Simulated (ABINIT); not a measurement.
# CuF (P4/mmm) in ABINIT: reference runs

How does CuF come out in PBE? The cell is run as given and disturbed.

All numbers are computed with ABINIT 10.8.3 (patched build); they aren't measurements. Logs are shortened: lines on timing, memory, paths and dates and some standing lists are left out, and cuts for length are marked. The log counts tension as positive stress, the text compression.

## (1) The structure

The structure is tetragonal, space group P4/mmm (No. 123). The conventional cell has a = 2.471 Å, b = 2.471 Å, c = 3.417 Å, α = 90.00°, β = 90.00°, γ = 90.00°. Cu (site symmetry 4/mmm) has 8 F at 2.44 Å and 4 Cu at 2.47 Å as nearest neighbours. Around F (site symmetry 4/mmm) lie 8 Cu at 2.44 Å and 4 F at 2.47 Å.

The cell was built by a generator and needn't be a form met in nature.

## (2) Single point, PBE

run.abi reads:

```
# Pseudopotentials
pp_dirpath "./"
pseudos "Cu.GGA_PBE-JTH.xml, F.GGA_PBE-JTH.xml"

# Structure
structure "poscar:POSCAR"
natom 2

# Plane-wave basis
ecut 26.0
pawecutdg 48.0
pawxcdev 0

# k points
kptopt 1
ngkpt 11 11 8
nshiftk 1
shiftk 0.0 0.0 0.0

# Exchange and correlation
ixc 11

# Bands and occupations
nband 17
occopt 3
tsmear 0.05 eV

# SCF cycle
nstep 100
tolvrs 1.0e-9

# Output
iomode 3
prtwf 0
prtden 0
prteig 0
prtebands 0
```

POSCAR reads:

```
CuF
1.0
    2.4710065500      0.0000000000      0.0000000000
    0.0000000000      2.4710065500      0.0000000000
    0.0000000000      0.0000000000      3.4165013900
Cu F
1 1
Direct
    0.0000000000      0.0000000000      0.0000000000  Cu
    0.5000000000      0.5000000000      0.5000000000  F
```

Potentials or basis: JTH PAW PBE v2.0.

The run is started by

```
abinit run.abi > log 2>&1
```

run.abo:

```text
.Version 10.8.3 of ABINIT
 Symmetries : space group P4/m m m (#123); Bravais tP (primitive tetrag.)
================================================================================
 Values of the parameters that define the memory need of the present run
     intxc =       0    ionmov =       0      iscf =      17    lmnmax =      18
     lnmax =       6     mgfft =      30  mpssoang =       3    mqgrid =    3001
     natom =       2  nloc_mem =       2    nspden =       1   nspinor =       1
    nsppol =       1      nsym =      16    n1xccc =       1    ntypat =       2
    occopt =       3   xclevel =       2
       mpw =         908          nfft =       17280          nkpt =         105
 PAW method is used; the additional fine FFT grid is defined by:
   mgfftf=        45    nfftf =     40500
================================================================================
================================================================================

--------------------------------------------------------------------------------
------------- Echo of variables that govern the present computation ------------
--------------------------------------------------------------------------------
 -outvars: echo values of preprocessed input variables --------
            acell      1.0000000000E+00  1.0000000000E+00  1.0000000000E+00 Bohr
              amu      6.35460000E+01  1.89984032E+01
             ecut      2.60000000E+01 Hartree
                       outvar_i_n : Printing only first  50 k-points.
              ixc          11
                       outvar_i_n : Printing only first  50 k-points.
         kptrlatt       11    0    0      0   11    0      0    0    8
          kptrlen      5.13647820E+01
            natom           2
            nband          17
            ngfft          24      24      30
          ngfftdg          30      30      45
             nkpt         105
            nstep         100
             nsym          16
           ntypat           2
                       prtocc : prtvol=0, do not print more k-points.
           occopt           3
        pawecutdg      4.80000000E+01 Hartree
         pawxcdev           0
           prtden           0
        prtebands           0
           prteig           0
            prtwf           0
            rprim      4.6695256348E+00  0.0000000000E+00  0.0000000000E+00
                       0.0000000000E+00  4.6695256348E+00  0.0000000000E+00
                       0.0000000000E+00  0.0000000000E+00  6.4562519359E+00
          spgroup         123
           tolvrs      1.00000000E-09
           tsmear      1.83746611E-03 Hartree
            typat      1  2
           useylm           1
                       outvars : Printing only first  50 k-points.
           xangst      0.0000000000E+00  0.0000000000E+00  0.0000000000E+00
                       1.2355032750E+00  1.2355032750E+00  1.7082506950E+00
            xcart      0.0000000000E+00  0.0000000000E+00  0.0000000000E+00
                       2.3347628174E+00  2.3347628174E+00  3.2281259679E+00
             xred      0.0000000000E+00  0.0000000000E+00  0.0000000000E+00
                       5.0000000000E-01  5.0000000000E-01  5.0000000000E-01
            znucl       29.00000    9.00000

================================================================================

 chkinp: Checking input parameters for consistency.

================================================================================
== DATASET  1 ==================================================================

--- !DatasetInfo
iteration_state: {dtset: 1, }
dimensions: {natom: 2, nkpt: 105, mband: 17, nsppol: 1, nspinor: 1, nspden: 1, mpw: 908, }
cutoff_energies: {ecut:  26.0, pawecutdg:  48.0, }
electrons: {nelect:   2.60000000E+01, charge:   0.00000000E+00, occopt:   3.00000000E+00, tsmear:   1.83746611E-03, }
meta: {optdriver: 0, ionmov: 0, optcell: 0, iscf: 17, paral_kgb: 0, }
...

 Exchange-correlation functional for the present dataset will be:
  GGA: Perdew-Burke-Ernzerhof functional - ixc=11
  J.P.Perdew, K.Burke, M.Ernzerhof, PRL 77, 3865 (1996)

 Real(R)+Recip(G) space primitive vectors, cartesian coordinates (Bohr,Bohr^-1):
 R(1)=  4.6695256  0.0000000  0.0000000  G(1)=  0.2141545  0.0000000  0.0000000
 R(2)=  0.0000000  4.6695256  0.0000000  G(2)=  0.0000000  0.2141545  0.0000000
 R(3)=  0.0000000  0.0000000  6.4562519  G(3)=  0.0000000  0.0000000  0.1548886
 Unit cell volume ucvol=  1.4077515E+02 bohr^3
 Angles (23,13,12)=  9.00000000E+01  9.00000000E+01  9.00000000E+01 degrees

 Coarse grid specifications (used for wave-functions):

 getcut: wavevector=  0.0000  0.0000  0.0000  ngfft=  24  24  30
         ecut(hartree)=     26.000   => boxcut(ratio)=   2.02437

 Fine grid specifications (used for densities):

 getcut: wavevector=  0.0000  0.0000  0.0000  ngfft=  30  30  45
         ecut(hartree)=     48.000   => boxcut(ratio)=   2.05998

[... 45 lines left out ...]

 At SCF step   16       nres2   =  3.05E-10 < tolvrs=  1.00E-09 =>converged.

 Cartesian components of stress tensor (hartree/bohr^3)
  sigma(1 1)= -3.88010584E-04  sigma(3 2)=  0.00000000E+00
  sigma(2 2)= -3.88010584E-04  sigma(3 1)=  0.00000000E+00
  sigma(3 3)=  3.89593072E-04  sigma(2 1)=  0.00000000E+00

--- !ResultsGS
iteration_state: {dtset: 1, }
comment   : Summary of ground state results
lattice_vectors:
- [  4.6695256,   0.0000000,   0.0000000, ]
- [  0.0000000,   4.6695256,   0.0000000, ]
- [  0.0000000,   0.0000000,   6.4562519, ]
lattice_lengths: [   4.66953,    4.66953,    6.45625, ]
lattice_angles: [ 90.000,  90.000,  90.000, ] # degrees, (23, 13, 12)
lattice_volume:   1.4077515E+02
convergence: {deltae:  2.728E-12, res2:  3.047E-10, residm:  3.094E-04, diffor: null, }
etotal    :  -2.22313827E+02
entropy   :   0.00000000E+00
fermie    :   1.55675419E-01
cartesian_stress_tensor: # hartree/bohr^3
- [ -3.88010584E-04,   0.00000000E+00,   0.00000000E+00, ]
- [  0.00000000E+00,  -3.88010584E-04,   0.00000000E+00, ]
- [  0.00000000E+00,   0.00000000E+00,   3.89593072E-04, ]
pressure_GPa:   3.7897E+00
xred      :
- [  0.0000E+00,   0.0000E+00,   0.0000E+00, Cu]
- [  5.0000E-01,   5.0000E-01,   5.0000E-01,  F]
cartesian_forces: # hartree/bohr
- [ -0.00000000E+00,  -0.00000000E+00,  -0.00000000E+00, ]
- [ -0.00000000E+00,  -0.00000000E+00,  -0.00000000E+00, ]
force_length_stats: {min:   0.00000000E+00, max:   0.00000000E+00, mean:   0.00000000E+00, }
...

 Integrated electronic density in atomic spheres:
 ------------------------------------------------
 Atom  Sphere_radius  Integrated_density
    1        2.00090         17.28586003
    2        1.40289          5.59429096

================================================================================

 ----iterations are completed or convergence reached----

 Mean square residual over all n,k,spin=   26.032E-08; max=  30.943E-05
 reduced coordinates (array xred) for    2 atoms
       0.000000000000      0.000000000000      0.000000000000
       0.500000000000      0.500000000000      0.500000000000
 rms dE/dt=  0.0000E+00; max dE/dt=  0.0000E+00; dE/dt below (all hartree)
    1       0.000000000000      0.000000000000      0.000000000000
    2       0.000000000000      0.000000000000      0.000000000000

 cartesian coordinates (angstrom) at end:
    1      0.00000000000000     0.00000000000000     0.00000000000000
    2      1.23550327500000     1.23550327500000     1.70825069500000

 cartesian forces (hartree/bohr) at end:
    1     -0.00000000000000    -0.00000000000000    -0.00000000000000
    2     -0.00000000000000    -0.00000000000000    -0.00000000000000
 frms,max,avg= 0.0000000E+00 0.0000000E+00   0.000E+00  0.000E+00  0.000E+00 h/b

 cartesian forces (eV/Angstrom) at end:
    1     -0.00000000000000    -0.00000000000000    -0.00000000000000
    2     -0.00000000000000    -0.00000000000000    -0.00000000000000
 frms,max,avg= 0.0000000E+00 0.0000000E+00   0.000E+00  0.000E+00  0.000E+00 e/A
 length scales=  1.000000000000  1.000000000000  1.000000000000 bohr
              =  0.529177210544  0.529177210544  0.529177210544 angstroms
 Fermi (or HOMO) energy (hartree) =   0.15568   Average Vxc (hartree)=  -0.41522
 Eigenvalues (hartree) for nkpt= 105  k points:
 kpt#   1, nband= 17, wtk=  0.00103, kpt=  0.0000  0.0000  0.0000 (reduced coord)
  -3.92323   -2.35923   -2.35923   -2.35346   -0.70073   -0.03210    0.02072    0.05930
   0.05961    0.05961    0.12557    0.13411    0.13411    0.14124    0.58881    0.66532
   0.87440
      occupation numbers for kpt#   1
   2.00000    2.00000    2.00000    2.00000    2.00000    2.00000    2.00000    2.00000
   2.00000    2.00000    2.00000    1.99998    1.99998    1.99923    0.00000    0.00000
   0.00000
 prteigrs : prtvol=0 or 1, do not print more k-points.

--- !EnergyTerms
iteration_state     : {dtset: 1, }
comment             : Components of total free energy in Hartree
kinetic             :  2.06495219765886E+01
hartree             :  5.36087103545968E+01
xc                  : -6.04471987293795E+00
Ewald energy        : -1.30829346608434E+02
psp_core            :  7.92820844602867E+00
local_psp           : -1.36025091155775E+02
PAW spherical_terms : -3.16009710870063E+01
internal            : -2.22313687946940E+02
'-kT*entropy'       : -1.37650939988373E-04
total_energy        : -2.22313825597880E+02
total_energy_eV     : -6.04946737616556E+03
...

--- !EnergyTermsDC
iteration_state     : {dtset: 1, }
comment             : '"Double-counting" decomposition of free energy'
band_energy         : -2.22799302634652E+01
Ewald energy        : -1.30829346608434E+02
psp_core            :  7.92820844602867E+00
xc_dc               : -5.18339862304267E+01
PAW spherical_terms : -2.52986349681965E+01
internal            : -2.22313689624494E+02
'-kT*entropy'       : -1.37650939988373E-04
total_energy_dc     : -2.22313827275434E+02
total_energy_dc_eV  : -6.04946742181413E+03
...

--- !EnergyTermsWithPAWCore
iteration_state     : {dtset: 1, }
comment             : 'Components of total free energy, including PAW core contributions'
Total energy        : -1.75483958541329E+03
Total energy DC     : -1.75483958709085E+03
Total energy (eV)   : -4.77516177584182E+04
Total energy DC (eV): -4.77516178040668E+04
...

 Cartesian components of stress tensor (hartree/bohr^3)
  sigma(1 1)= -3.88010584E-04  sigma(3 2)=  0.00000000E+00
  sigma(2 2)= -3.88010584E-04  sigma(3 1)=  0.00000000E+00
  sigma(3 3)=  3.89593072E-04  sigma(2 1)=  0.00000000E+00

-Cartesian components of stress tensor (GPa)         [Pressure=  3.7897E+00 GPa]
- sigma(1 1)= -1.14156655E+01  sigma(3 2)=  0.00000000E+00
- sigma(2 2)= -1.14156655E+01  sigma(3 1)=  0.00000000E+00
- sigma(3 3)=  1.14622239E+01  sigma(2 1)=  0.00000000E+00

== END DATASET(S) ==============================================================
================================================================================

 -outvars: echo values of variables after computation  --------
            acell      1.0000000000E+00  1.0000000000E+00  1.0000000000E+00 Bohr
           etotal     -2.2231382728E+02
            fcart     -0.0000000000E+00 -0.0000000000E+00 -0.0000000000E+00
                      -0.0000000000E+00 -0.0000000000E+00 -0.0000000000E+00
            rprim      4.6695256348E+00  0.0000000000E+00  0.0000000000E+00
                       0.0000000000E+00  4.6695256348E+00  0.0000000000E+00
                       0.0000000000E+00  0.0000000000E+00  6.4562519359E+00
           strten     -3.8801058443E-04 -3.8801058443E-04  3.8959307161E-04
                       0.0000000000E+00  0.0000000000E+00  0.0000000000E+00
           xangst      0.0000000000E+00  0.0000000000E+00  0.0000000000E+00
                       1.2355032750E+00  1.2355032750E+00  1.7082506950E+00
             xred      0.0000000000E+00  0.0000000000E+00  0.0000000000E+00
                       5.0000000000E-01  5.0000000000E-01  5.0000000000E-01
 Calculation completed.
```

Wall time 46 s (1 thread of Arm Neoverse V2, shared host); peak memory 0.14 GiB.

What came out:

```
Free energy                                           : -6049.4674 eV
Pressure                                              : 3.8 GPa
Band gap on the k mesh                                : none (metal or under the smearing width)
Valence electrons inside the program's atomic spheres : Cu 17.29; F 5.59
```

Caveat: the run has no spin polarisation; semilocal functionals often make such compounds metallic where correlation or magnetic order opens a gap, which also shifts bond lengths. With open d or f shells a metallic result of PBE can be an artefact of self-interaction; +U or a hybrid may open a gap.

## (3) Single point, PBE (atoms moved at random, drawn with an rms of 0.05 Å)

run.abi: that of step 2 with these lines changed.

```diff
@@ -5,7 +5,20 @@
 # Structure
-structure "poscar:POSCAR"
+acell 4.6695256317 4.6695256317 6.4562519315
+rprim
+     1.0000000000     0.0000000000     0.0000000000
+     0.0000000000     1.0000000000     0.0000000000
+     0.0000000000     0.0000000000     1.0000000000
+ntypat 2
+znucl 29 9
 natom 2
+typat 1 2
+xred
+     0.0016770000     0.0061760000    -0.0142210000
+     0.5105870000     0.5026590000     0.5095430000
+chkprim 0
+chksymtnons 0
+tolsym 1.0e-6
 
 # Plane-wave basis
-ecut 26.0
+ecut 707.496042 eV
 pawecutdg 48.0
@@ -34,4 +47,8 @@
 prtwf 0
-prtden 0
 prteig 0
 prtebands 0
+enunit 1
+prtden 1
+prtvha 1
+prtvclmb 1
+prtpot 1
```

Potentials or basis: JTH PAW PBE v2.0.

The run is started by

```
abinit run.abi > log 2>&1
```

run.abo:

```text
.Version 10.8.3 of ABINIT
 Symmetries : space group P1 (#  1); Bravais aP (primitive triclinic)
================================================================================
 Values of the parameters that define the memory need of the present run
     intxc =       0    ionmov =       0      iscf =      17    lmnmax =      18
     lnmax =       6     mgfft =      30  mpssoang =       3    mqgrid =    3001
     natom =       2  nloc_mem =       2    nspden =       1   nspinor =       1
    nsppol =       1      nsym =       1    n1xccc =       1    ntypat =       2
    occopt =       3   xclevel =       2
       mpw =         908          nfft =       17280          nkpt =         485
 PAW method is used; the additional fine FFT grid is defined by:
   mgfftf=        45    nfftf =     40500
================================================================================
================================================================================

--------------------------------------------------------------------------------
------------- Echo of variables that govern the present computation ------------
--------------------------------------------------------------------------------
 -outvars: echo values of preprocessed input variables --------
            acell      4.6695256317E+00  4.6695256317E+00  6.4562519315E+00 Bohr
              amu      6.35460000E+01  1.89984032E+01
          chkprim           0
      chksymtnons           0
             ecut      2.60000000E+01 Hartree
           enunit           1
                       outvar_i_n : Printing only first  50 k-points.
              ixc          11
                       outvar_i_n : Printing only first  50 k-points.
[... 214 lines left out ...]
psp_core            :  7.92820846202036E+00
xc_dc               : -5.19263399443940E+01
PAW spherical_terms : -2.52990909441099E+01
internal            : -2.22313675130274E+02
'-kT*entropy'       : -1.39544098093731E-04
total_energy_dc     : -2.22313814674372E+02
total_energy_dc_eV  : -6.04946707892178E+03
...

--- !EnergyTermsWithPAWCore
iteration_state     : {dtset: 1, }
comment             : 'Components of total free energy, including PAW core contributions'
Total energy        : -1.75483957039144E+03
Total energy DC     : -1.75483957448978E+03
Total energy (eV)   : -4.77516173496528E+04
Total energy DC (eV): -4.77516174611744E+04
...

 Cartesian components of stress tensor (hartree/bohr^3)
  sigma(1 1)= -3.97294418E-04  sigma(3 2)=  2.35362812E-07
  sigma(2 2)= -3.96696801E-04  sigma(3 1)= -8.64692395E-07
  sigma(3 3)=  3.68141366E-04  sigma(2 1)= -1.36319724E-07

-Cartesian components of stress tensor (GPa)         [Pressure=  4.1763E+00 GPa]
- sigma(1 1)= -1.16888053E+01  sigma(3 2)=  6.92461300E-03
- sigma(2 2)= -1.16712228E+01  sigma(3 1)= -2.54401286E-02
- sigma(3 3)=  1.08310929E+01  sigma(2 1)= -4.01066473E-03

== END DATASET(S) ==============================================================
================================================================================

 -outvars: echo values of variables after computation  --------
            acell      4.6695256317E+00  4.6695256317E+00  6.4562519315E+00 Bohr
           etotal     -2.2231381467E+02
            fcart     -3.6005906280E-04  1.0885434933E-04  3.8307783214E-04
                       3.6005906280E-04 -1.0885434933E-04 -3.8307783214E-04
           strten     -3.9729441800E-04 -3.9669680130E-04  3.6814136589E-04
                       2.3536281205E-07 -8.6469239531E-07 -1.3631972356E-07
           xangst      4.1438779816E-03  1.5260936443E-02 -4.8586066234E-02
                       1.2616638205E+00  1.2420736806E+00  1.7408543666E+00
             xred      1.6770000000E-03  6.1760000000E-03 -1.4221000000E-02
                       5.1058700000E-01  5.0265900000E-01  5.0954300000E-01
 Calculation completed.
```

It took 3.5 min on 1 thread of Arm Neoverse V2, shared host; peak memory 0.33 GiB.

What came out:

| Item | Value |
| --- | --- |
| Free energy | -6049.4671 eV |
| Pressure | 4.2 GPa |
| Largest force | 0.028 eV/Å |
| Band gap on the k mesh | none (metal or under the smearing width) |
| Valence electrons inside the program's atomic spheres | Cu 17.29; F 5.61 |

Forces on the atoms (eV/Å):
```
Cu  -0.019  0.006  0.020
F    0.019 -0.006 -0.020
```

Caveat: the run has no spin polarisation; semilocal functionals often make such compounds metallic where correlation or magnetic order opens a gap, which also shifts bond lengths.
